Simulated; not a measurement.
CH4BN, SMILES BN=C: the interaction energy of a dimer with the counterpoise correction, run with the DFT code, driven from Python.

Script `dimer_ch4bn.py`:
```python
"""Interaction energy of two CH4BN molecules, with the counterpoise correction."""

import dft as az

BASIS = "cc-pVDZ"
LEVEL = "mp2"

FIRST = [
    ("B", (-0.9732, 0.2404, -0.6315)),
    ("N", (-0.1429, -0.7277, 0.0515)),
    ("C", (0.9177, -0.3879, 0.6313)),
    ("H", (-1.9401, -0.0603, -1.1783)),
    ("H", (-0.7289, 1.4244, -0.6805)),
    ("H", (1.5509, -1.1346, 1.1296)),
    ("H", (1.3168, 0.6457, 0.6777)),
]
SECOND = [
    ("B", (2.0856, -3.3275, 2.5676)),
    ("N", (2.1383, -3.0141, 3.979)),
    ("C", (1.7968, -3.8522, 4.8493)),
    ("H", (2.3826, -2.5637, 1.7597)),
    ("H", (1.7365, -4.3987, 2.1264)),
    ("H", (1.8217, -3.5966, 5.9174)),
    ("H", (1.4307, -4.8777, 4.639)),
]

def energy(atoms, ghosts=()):
    molecule = az.Crystal.molecule()
    for symbol, xyz in atoms:
        molecule = molecule.atom(symbol, xyz)
    calc = (
        molecule.calculation()
        .basis(gaussian=BASIS)
        .correlation(LEVEL, electrons="valence")  # correlation on top of the mean field
    )
    deck = calc.input()
    if ghosts:
        deck = deck.set(az.key.basis.gaussian.ghost_atoms, [{"symbol": s, "position_ang": list(xyz)} for s, xyz in ghosts])
    return az.Session.from_dict(deck).plan().execute().report["free_energy_ev"]

# ghost atoms carry the functions of the partner
both = energy(FIRST + SECOND)
alone = energy(FIRST) + energy(SECOND)
ghosted = energy(FIRST, SECOND) + energy(SECOND, FIRST)
print(f"dimer {both:.6f} eV")
print(f"interaction, uncorrected   {96.485332 * (both - alone):8.3f} kJ/mol")
print(f"interaction, counterpoise  {96.485332 * (both - ghosted):8.3f} kJ/mol")
print(f"basis-set superposition    {96.485332 * (alone - ghosted):8.3f} kJ/mol")
```

How large is the interaction at this pose, and how much of it is basis-set superposition?

Uncorrected it is 4.488 kJ/mol, with the counterpoise correction 6.698 kJ/mol; the difference, 2.21 kJ/mol, is the superposition error. In this basis both values are repulsive.

The run itself:

```console
$ python dimer_ch4bn.py
dimer -6513.119144 eV
interaction, uncorrected      4.488 kJ/mol
interaction, counterpoise     6.698 kJ/mol
basis-set superposition       2.210 kJ/mol
```

What to keep in mind:
- These settings explore the input space; basis and method may be short of convergence.
- The dimer is a generated trial pose of unrelaxed monomers, not a minimum, so the figure is no binding energy, and the basis set is small.
- The whole script took 6.4 s on 1 thread of Arm Neoverse V1 (shared host), peak memory 0.26 GiB.

(Lines on the test bed's own set-up are left out of the output.)
